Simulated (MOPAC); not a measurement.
**A workflow on C2H9NSSi (SMILES CC[SiH](N)S)**

Aim: a structure relaxation (singlet C2H9NSSi, PM6-D3H4), then the harmonic vibrations (singlet C2H9NSSi, PM6-D3H4), then energy and one-electron properties (singlet C2H9NSSi, PM6-D3H4), then the vertical excitations (singlet C2H9NSSi, INDO/S(8 orbitals)), then the energy (doublet C2H9NSSi−, PM6-D3H4), then a structure relaxation (doublet C2H9NSSi−, PM6-D3H4) of C2H9NSSi. 

The calculation is run with MOPAC 23.2.5.

3 further runs of the same task are left out: 3 set aside as unsound or not needed.

## (1) Starting point

C2H9NSSi: 14 atoms, total charge 0, spin state singlet. As SMILES, `CC[SiH](N)S`. All atoms were displaced at random from a relaxed shape. The run starts from this shape.

Bond lengths: C1–C2 1.435 Å, C2–Si3 1.747 Å, Si3–N4 1.640 Å, Si3–S5 2.045 Å, C1–H6 1.109 Å, C1–H7 1.278 Å, C1–H8 1.023 Å, C2–H9 1.094 Å, Si3–H11 1.635 Å, N4–H12 1.023 Å, N4–H13 1.167 Å, S5–H14 1.167 Å. Some angles: C1–C2–Si3 121.1°, C2–Si3–N4 118.9°, C2–Si3–S5 110.1°, N4–Si3–S5 109.2°, C1–C2–H9 110.4°, Si3–C2–H9 117.8°, C2–C1–H6 119.0°, C2–C1–H7 112.4°, C2–C1–H8 107.9°, C2–Si3–H11 112.8°. A long bond or contact: C2–H10 1.287 Å.

## (2) A geometry optimisation at PM6-D3H4 (COSMO dmso) (run 1)

File job.mop:

```
precise ef eps=46.8 cycles=300 singlet gnorm=0.05 pm6-d3h4 aux(precision=6) t=10m threads=1
C2H9NSSi

C     0.000000  0    0.000000  0    0.000000  0   0   0   0
C     1.434965  1    0.000000  0    0.000000  0   1   0   0
Si    1.747413  1  121.051800  1    0.000000  0   2   1   0
N     1.640460  1  118.922620  1   52.030900  1   3   2   1
S     2.044991  1  109.234100  1  127.517450  1   3   4   2
H     1.108843  1  119.037120  1 -172.250350  1   1   2   3
H     1.278346  1  107.039470  1 -128.761430  1   1   6   2
H     1.023375  1  109.623420  1 -106.395170  1   1   6   7
H     1.094109  1  110.401550  1  -81.444860  1   2   1   8
H     1.287423  1   91.871740  1   96.403020  1   2   9   1
H     1.635034  1  102.842880  1 -125.421950  1   3   4   2
H     1.023266  1  107.604300  1   56.023880  1   4   3  11
H     1.166992  1  103.322130  1 -113.104840  1   4  12   3
H     1.167128  1  108.229580  1  -42.398830  1   5   3  11
```

On the command line:

```console
$ mopac job.mop
```

job.out:

```text
MOPAC v23.2.5
PM6-D3H4 CALCULATION RESULTS

 *  PM6-D3H4   - CORRECT DISPERSION AND HYDROGEN BOND TERMS USING THE D3H4 METHOD
 *  SINGLET    - SPIN STATE DEFINED AS A SINGLET
 *  EPS=46.8   - USE COSMO IMPLICIT SOLVATION MODEL
 *  PRECISE    - TIGHTER CRITERIA TO BE USED
 *  EF         - USE EF ROUTINE FOR MINIMUM SEARCH
 *  THREADS=1  - MULTI-THREADING NOT USED
 *  CYCLES=    - DO A MAXIMUM OF 300 STEPS
 *  GNORM      - EXIT WHEN GRADIENT NORM DROPS BELOW 0.050
 *  AUX        - OUTPUT AUXILIARY INFORMATION
precise ef eps=46.8 cycles=300 singlet gnorm=0.05 pm6-d3h4 aux(precision=6) t=10m threads=1
 C2H9NSSi

  ATOM    CHEMICAL      BOND LENGTH      BOND ANGLE     TWIST ANGLE
 NUMBER    SYMBOL       (ANGSTROMS)      (DEGREES)       (DEGREES)
   (I)                     NA:I           NB:NA:I       NC:NB:NA:I       NA    NB    NC
     1       C          0.00000000       0.0000000       0.0000000        0     0     0
     2       C          1.43496500  *    0.0000000       0.0000000        1     0     0
     3      Si          1.74741300  *  121.0518000  *    0.0000000        2     1     0
     4       N          1.64046000  *  118.9226200  *   52.0309000  *     3     2     1
     5       S          2.04499100  *  109.2341000  *  127.5174500  *     3     4     2
     6       H          1.10884300  *  119.0371200  * -172.2503500  *     1     2     3
     7       H          1.27834600  *  107.0394700  * -128.7614300  *     1     6     2
     8       H          1.02337500  *  109.6234200  * -106.3951700  *     1     6     7
     9       H          1.09410900  *  110.4015500  *  -81.4448600  *     2     1     8
    10       H          1.28742300  *   91.8717400  *   96.4030200  *     2     9     1
    11       H          1.63503400  *  102.8428800  * -125.4219500  *     3     4     2
    12       H          1.02326600  *  107.6043000  *   56.0238800  *     4     3    11
    13       H          1.16699200  *  103.3221300  * -113.1048400  *     4    12     3
    14       H          1.16712800  *  108.2295800  *  -42.3988300  *     5     3    11

          CARTESIAN COORDINATES

    NO.       ATOM           X           Y           Z

     1         C          0.0000      0.0000      0.0000
     2         C          1.4350      0.0000      0.0000
     3        Si          2.3363      1.4970      0.0000
     4         N          1.9887      2.6324      1.1319
     5         S          2.2753      2.3548     -1.8554
     6         H         -0.5382     -0.9606      0.1307
     7         H         -0.4872      0.8211      0.8501
     8         H         -0.3147      0.4559     -0.8605
     9         H          1.8164     -0.8246     -0.6096
    10         H          1.5548     -0.6882      1.0814
    11         H          3.9433      1.2682      0.1962
    12         H          2.5953      3.4380      0.9586
    13         H          0.9226      3.0417      0.8917
    14         H          3.1386      3.1372     -1.9245

           Empirical Formula: C2 H9 N Si S  =    14 atoms

      MOLECULAR POINT GROUP   :   C1

 SINGLET STATE CALCULATION

      RHF CALCULATION, NO. OF DOUBLY OCCUPIED LEVELS = 16

          Geometry optimization using EF

          DIAGONAL MATRIX USED AS START HESSIAN

 CYCLE:     1 TIME:   0.027 TIME LEFT: 10.00M  GRAD.:   269.142 HEAT:  22.34391
 CYCLE:     2 TIME:   0.012 TIME LEFT: 10.00M  GRAD.:   130.999 HEAT: -15.30240
 CYCLE:     3 TIME:   0.016 TIME LEFT: 10.00M  GRAD.:    42.695 HEAT: -36.57583
 CYCLE:     4 TIME:   0.012 TIME LEFT: 10.00M  GRAD.:    32.697 HEAT: -41.12041
 CYCLE:     5 TIME:   0.016 TIME LEFT: 10.00M  GRAD.:    33.368 HEAT: -44.20274
 CYCLE:     6 TIME:   0.016 TIME LEFT: 10.00M  GRAD.:    26.049 HEAT: -47.29565
 CYCLE:     7 TIME:   0.012 TIME LEFT: 10.00M  GRAD.:    18.670 HEAT: -48.55346
 CYCLE:     8 TIME:   0.016 TIME LEFT: 10.00M  GRAD.:    14.321 HEAT: -49.41443
 CYCLE:     9 TIME:   0.012 TIME LEFT: 10.00M  GRAD.:    11.353 HEAT: -49.90673
 CYCLE:    10 TIME:   0.016 TIME LEFT: 10.00M  GRAD.:     8.829 HEAT: -50.25690
 CYCLE:    11 TIME:   0.012 TIME LEFT: 10.00M  GRAD.:     7.752 HEAT: -50.46202
 CYCLE:    12 TIME:   0.016 TIME LEFT: 10.00M  GRAD.:     6.871 HEAT: -50.63714
 CYCLE:    13 TIME:   0.012 TIME LEFT: 10.00M  GRAD.:     5.096 HEAT: -50.65299
 CYCLE:    14 TIME:   0.016 TIME LEFT: 10.00M  GRAD.:     3.638 HEAT: -50.72930
 CYCLE:    15 TIME:   0.012 TIME LEFT: 10.00M  GRAD.:     3.376 HEAT: -50.75252
 CYCLE:    16 TIME:   0.012 TIME LEFT: 10.00M  GRAD.:     3.387 HEAT: -50.79578
 CYCLE:    17 TIME:   0.016 TIME LEFT: 10.00M  GRAD.:     3.110 HEAT: -50.85973
 CYCLE:    18 TIME:   0.012 TIME LEFT: 10.00M  GRAD.:     2.871 HEAT: -50.95918
 CYCLE:    19 TIME:   0.016 TIME LEFT: 10.00M  GRAD.:     2.752 HEAT: -51.00363
 CYCLE:    20 TIME:   0.039 TIME LEFT:  9.99M  GRAD.:     2.150 HEAT: -51.02432
 CYCLE:    21 TIME:   0.012 TIME LEFT:  9.99M  GRAD.:     1.293 HEAT: -51.03634
 CYCLE:    22 TIME:   0.016 TIME LEFT:  9.99M  GRAD.:     1.144 HEAT: -51.03768
 CYCLE:    23 TIME:   0.016 TIME LEFT:  9.99M  GRAD.:     0.852 HEAT: -51.05820
 CYCLE:    24 TIME:   0.012 TIME LEFT:  9.99M  GRAD.:     0.834 HEAT: -51.06725
 CYCLE:    25 TIME:   0.016 TIME LEFT:  9.99M  GRAD.:     0.717 HEAT: -51.09084
 CYCLE:    26 TIME:   0.016 TIME LEFT:  9.99M  GRAD.:     0.683 HEAT: -51.09212
 CYCLE:    27 TIME:   0.023 TIME LEFT:  9.99M  GRAD.:     0.411 HEAT: -51.08431
 CYCLE:    28 TIME:   0.012 TIME LEFT:  9.99M  GRAD.:     0.618 HEAT: -51.08968
 CYCLE:    29 TIME:   0.016 TIME LEFT:  9.99M  GRAD.:     0.756 HEAT: -51.08826
 CYCLE:    30 TIME:   0.012 TIME LEFT:  9.99M  GRAD.:     0.715 HEAT: -51.09748
 CYCLE:    31 TIME:   0.016 TIME LEFT:  9.99M  GRAD.:     0.571 HEAT: -51.09750
 CYCLE:    32 TIME:   0.012 TIME LEFT:  9.99M  GRAD.:     0.746 HEAT: -51.09004
 CYCLE:    33 TIME:   0.012 TIME LEFT:  9.99M  GRAD.:     0.707 HEAT: -51.09312
 CYCLE:    34 TIME:   0.016 TIME LEFT:  9.99M  GRAD.:     0.689 HEAT: -51.09742
 CYCLE:    35 TIME:   0.012 TIME LEFT:  9.99M  GRAD.:     0.358 HEAT: -51.09801
 CYCLE:    36 TIME:   0.016 TIME LEFT:  9.99M  GRAD.:     0.222 HEAT: -51.09829
 CYCLE:    37 TIME:   0.012 TIME LEFT:  9.99M  GRAD.:     0.182 HEAT: -51.09810
 CYCLE:    38 TIME:   0.012 TIME LEFT:  9.99M  GRAD.:     0.173 HEAT: -51.09738
 CYCLE:    39 TIME:   0.016 TIME LEFT:  9.99M  GRAD.:     0.117 HEAT: -51.09711
 CYCLE:    40 TIME:   0.012 TIME LEFT:  9.99M  GRAD.:     0.105 HEAT: -51.09713
 CYCLE:    41 TIME:   0.012 TIME LEFT:  9.99M  GRAD.:     0.146 HEAT: -51.09723
 CYCLE:    42 TIME:   0.012 TIME LEFT:  9.99M  GRAD.:     0.199 HEAT: -51.09743
 CYCLE:    43 TIME:   0.016 TIME LEFT:  9.99M  GRAD.:     0.197 HEAT: -51.09453
 CYCLE:    44 TIME:   0.012 TIME LEFT:  9.99M  GRAD.:     0.146 HEAT: -51.09456
 CYCLE:    45 TIME:   0.012 TIME LEFT:  9.99M  GRAD.:     0.245 HEAT: -51.11197
 CYCLE:    46 TIME:   0.027 TIME LEFT:  9.99M  GRAD.:     0.138 HEAT: -51.11035
 CYCLE:    47 TIME:   0.012 TIME LEFT:  9.99M  GRAD.:     0.085 HEAT: -51.11027
 CYCLE:    48 TIME:   0.016 TIME LEFT:  9.99M  GRAD.:     0.059 HEAT: -51.11020
 CYCLE:    49 TIME:   0.012 TIME LEFT:  9.99M  GRAD.:     0.049 HEAT: -51.10565

     GRADIENT =  0.04912 IS LESS THAN CUTOFF =  0.05000

 -------------------------------------------------------------------------------
 precise ef eps=46.8 cycles=300 singlet gnorm=0.05 pm6-d3h4 aux(precision=6) t=10m threads=1
 C2H9NSSi

     GEOMETRY OPTIMISED USING EIGENVECTOR FOLLOWING (EF).
     SCF FIELD WAS ACHIEVED

                              PM6-D3H4 CALCULATION

          FINAL HEAT OF FORMATION =        -51.10565 KCAL/MOL =    -213.82605 KJ/MOL
          VAN DER WAALS AREA      =        146.48 SQUARE ANGSTROMS

          DIELECTRIC ENERGY       =         -0.68216 EV
          COSMO AREA              =        146.48 SQUARE ANGSTROMS
          COSMO VOLUME            =        142.69 CUBIC ANGSTROMS

          GRADIENT NORM           =          0.04912          =       0.01313 PER ATOM
          IONIZATION POTENTIAL    =          9.410510 EV
          HOMO LUMO ENERGIES (EV) =         -9.411  0.469
          NO. OF FILLED LEVELS    =         16
          MOLECULAR WEIGHT        =        107.2453         POINT GROUP:  C1

          MOLECULAR DIMENSIONS (Angstroms)

            Atom       Atom       Distance
            H    14    H     6     5.96773
            H    12    H     8     4.10879
            H    13    H    11     3.13989

          SCF CALCULATIONS        =         55

          WALL-CLOCK TIME         =      0.738 SECONDS
          COMPUTATION TIME        =      0.736 SECONDS

  ATOM    CHEMICAL      BOND LENGTH      BOND ANGLE     TWIST ANGLE
 NUMBER    SYMBOL       (ANGSTROMS)      (DEGREES)       (DEGREES)
   (I)                     NA:I           NB:NA:I       NC:NB:NA:I       NA    NB    NC
     1       C          0.00000000       0.0000000       0.0000000        0     0     0
     2       C          1.52547967  *    0.0000000       0.0000000        1     0     0
     3      Si          1.85457826  *  119.9868465  *    0.0000000        2     1     0
     4       N          1.69290762  *  113.4529783  *   69.8746329  *     3     2     1
     5       S          2.17864295  *  112.5375889  *  122.3798135  *     3     4     2
     6       H          1.11614019  *  109.5088625  * -174.8231228  *     1     2     3
     7       H          1.11538255  *  108.2844151  * -120.7388604  *     1     6     2
     8       H          1.11321073  *  108.3981342  * -117.9632435  *     1     6     7
     9       H          1.12979015  *  109.8761082  *  -56.2810487  *     2     1     8
    10       H          1.13158534  *  107.6860651  *  119.2094480  *     2     9     1
    11       H          1.45706947  *  107.0491063  * -121.4233908  *     3     4     2
    12       H          1.03204854  *  122.2704808  *   29.6937606  *     4     3    11
    13       H          1.02565176  *  112.1609964  * -179.6170347  *     4    12     3
    14       H          1.36762121  *   98.2022771  *  -52.2964903  *     5     3    11

                             CARTESIAN COORDINATES

   1    C        0.000000000     0.000000000     0.000000000
   2    C        1.525479675     0.000000000     0.000000000
   3   Si        2.452400063     1.606324723     0.000000000
   4    N        2.326315000     2.456982028     1.458225257
   5    S        1.754478569     2.766727395    -1.706709216
   6    H       -0.372737989    -1.047770939     0.094928291
   7    H       -0.393378725     0.590670034     0.860488424
   8    H       -0.399902932     0.430891682    -0.945329640
   9    H        1.909594124    -0.559522377    -0.903225658
  10    H        1.903376306    -0.535506689     0.922448977
  11    H        3.870105595     1.361187322    -0.230369529
  12    H        3.069033780     3.090897084     1.792358032
  13    H        1.529826536     2.420250780     2.103375226
  14    H        2.694576929     3.759149225    -1.665456925

           Empirical Formula: C2 H9 N Si S  =    14 atoms

      MOLECULAR POINT GROUP   :   C1

                  EIGENVALUES
 -30.53887 -29.91217 -26.75700 -21.28939 -16.90074 -16.39103 -15.07232 -14.16913
 -13.19858 -13.04064 -12.34835 -11.91081 -10.83149 -10.07061  -9.70890  -9.41051
   0.46922   0.67839   0.72296   0.92110   1.58567   1.60076   1.94112   2.14881
   2.27839   2.38893   2.74072   3.32683   3.94016   4.17388   4.67047   4.93041
   5.58542   5.82277   6.08250   6.40520   6.60521   6.65650   7.32296

              NET ATOMIC CHARGES AND DIPOLE CONTRIBUTIONS

  ATOM NO.   TYPE          CHARGE      No. of ELECS.   s-Pop       p-Pop       d-Pop
    1          C          -0.401422        4.4014     1.08108     3.32034
    2          C          -0.512096        4.5121     1.08448     3.42762
    3         Si           0.475245        3.5248     1.09207     1.47021     0.96248
    4          N          -0.541375        5.5414     1.47129     4.07008
    5          S          -0.707169        6.7072     1.91266     4.68944     0.10507
    6          H           0.141118        0.8589     0.85888
    7          H           0.145126        0.8549     0.85487
    8          H           0.136464        0.8635     0.86354
    9          H           0.178870        0.8211     0.82113
   10          H           0.188523        0.8115     0.81148
   11          H           0.045625        0.9544     0.95438
   12          H           0.283841        0.7162     0.71616
   13          H           0.272208        0.7278     0.72779
   14          H           0.295043        0.7050     0.70496
 DIPOLE           X         Y         Z       TOTAL
 POINT-CHG.     3.264    -0.098     4.892     5.882
 HYBRID        -1.601     0.063    -0.250     1.622
 SUM            1.662    -0.035     4.642     4.931

          ATOMIC ORBITAL ELECTRON POPULATIONS

     Atom    s        px        py        pz      x^2-y^2     xz        z^2       yz        xy
    1  C   1.08108   1.01055   1.15531   1.15448
    2  C   1.08448   1.02184   1.25822   1.14756
    3 Si   1.09207   0.61760   0.45631   0.39629   0.20976   0.09678   0.29902   0.20948   0.14744
    4  N   1.47129   1.26821   1.47299   1.32887
    5  S   1.91266   1.56210   1.44981   1.67753   0.00337   0.00953   0.02708   0.00770   0.05740
    6  H   0.85888
    7  H   0.85487
    8  H   0.86354
    9  H   0.82113
   10  H   0.81148
   11  H   0.95438
   12  H   0.71616
   13  H   0.72779
   14  H   0.70496

 *                    *
 * JOB ENDED NORMALLY *
 *                    *

 TOTAL JOB TIME:             0.74 SECONDS

 == MOPAC DONE ==
```

It took 0.77 s on 1 thread of Arm Neoverse N1, shared host.

Step by step:

```tsv
step	energy from the first frame kept (eV)
0	0.0000
2	-2.5550
4	-2.8857
6	-3.0744
8	-3.1331
10	-3.1572
12	-3.1654
14	-3.1698
16	-3.1744
18	-3.1807
20	-3.1821
22	-3.1830
24	-3.1844
26	-3.1841
28	-3.1843
30	-3.1847
32	-3.1845
34	-3.1847
36	-3.1847
38	-3.1847
40	-3.1847
42	-3.1846
44	-3.1853
46	-3.1853
48	-3.1851
```

After the run. Bond lengths: C1–C2 1.525 Å, C2–Si3 1.855 Å, Si3–N4 1.693 Å, Si3–S5 2.179 Å, C1–H6 1.116 Å, C1–H7 1.115 Å, C1–H8 1.113 Å, C2–H9 1.130 Å, C2–H10 1.132 Å, Si3–H11 1.457 Å, N4–H12 1.032 Å, N4–H13 1.026 Å, S5–H14 1.368 Å. Some angles: C1–C2–Si3 120.0°, C2–Si3–N4 113.5°, C2–Si3–S5 107.5°, N4–Si3–S5 112.5°, C1–C2–H9 109.9°, C1–C2–H10 109.5°, Si3–C2–H9 105.0°, Si3–C2–H10 104.1°, C2–C1–H6 109.5°, C2–C1–H7 110.7°.

## (3) The harmonic vibrations at PM6-D3H4 (COSMO dmso) (run 2)

File input.mop:

```
PM6-D3H4 ISOTOPE EPS=46.8 SINGLET FORCE THERMO(250,350,50) AUX(PRECISION=9) THREADS=1
C2H9NSSi frequencies

C      0.000000 +1     0.000000 +1     0.000000 +1
C      1.525480 +1     0.000000 +1     0.000000 +1
Si     2.452400 +1     1.606325 +1     0.000000 +1
N      2.326315 +1     2.456982 +1     1.458225 +1
S      1.754479 +1     2.766727 +1    -1.706709 +1
H     -0.372738 +1    -1.047771 +1     0.094928 +1
H     -0.393379 +1     0.590670 +1     0.860488 +1
H     -0.399903 +1     0.430892 +1    -0.945330 +1
H      1.909594 +1    -0.559522 +1    -0.903226 +1
H      1.903376 +1    -0.535507 +1     0.922449 +1
H      3.870106 +1     1.361187 +1    -0.230370 +1
H      3.069034 +1     3.090897 +1     1.792358 +1
H      1.529827 +1     2.420251 +1     2.103375 +1
H      2.694577 +1     3.759149 +1    -1.665457 +1
```

On the command line:

```console
$ mopac input.mop
```

input.out, shortened:

```text
MOPAC v23.2.5
PM6-D3H4 CALCULATION RESULTS
[...]
           Empirical Formula: C2 H9 N Si S  =    14 atoms
      MOLECULAR POINT GROUP   :   C1
[...]
 DIPOLE           X         Y         Z       TOTAL
 POINT-CHG.     3.263    -0.098     4.892     5.882
 HYBRID        -1.601     0.063    -0.250     1.622
 SUM            1.662    -0.035     4.642     4.931
          GRADIENT NORM =   1.90609
                              **** WARNING ****
[...]
           GRADIENT NORM SHOULD BE LESS THAN ABOUT 1.0 FOR THERMO
[...]
          ZERO POINT ENERGY      62.106 KCAL/MOL
[...]
 FREQUENCY            57.86         C  1 -- C  2         +22.9% (999.0%)      0.0%
[...]
 FREQUENCY           116.48         C  1 -- C  2         +17.4% (268.8%)      0.0%
[...]
 FREQUENCY          2685.51         N  4 -- H 12         +56.8% ( 78.1%)     98.6%
[...]
 FREQUENCY          2709.49         C  2 -- H  9         +52.4% ( 70.4%)     98.3%
[...]
 FREQUENCY          2816.60         N  4 -- H 13         +58.0% ( 73.6%)     99.3%
[...]
 FREQUENCY          2845.17         C  1 -- H  8         +34.8% ( 55.4%)     98.1%
[...]
 * JOB ENDED NORMALLY *
[...]
```

It took 1.5 s on 1 thread of Arm Neoverse N1, shared host.

(Continued in part 2 of 4.)
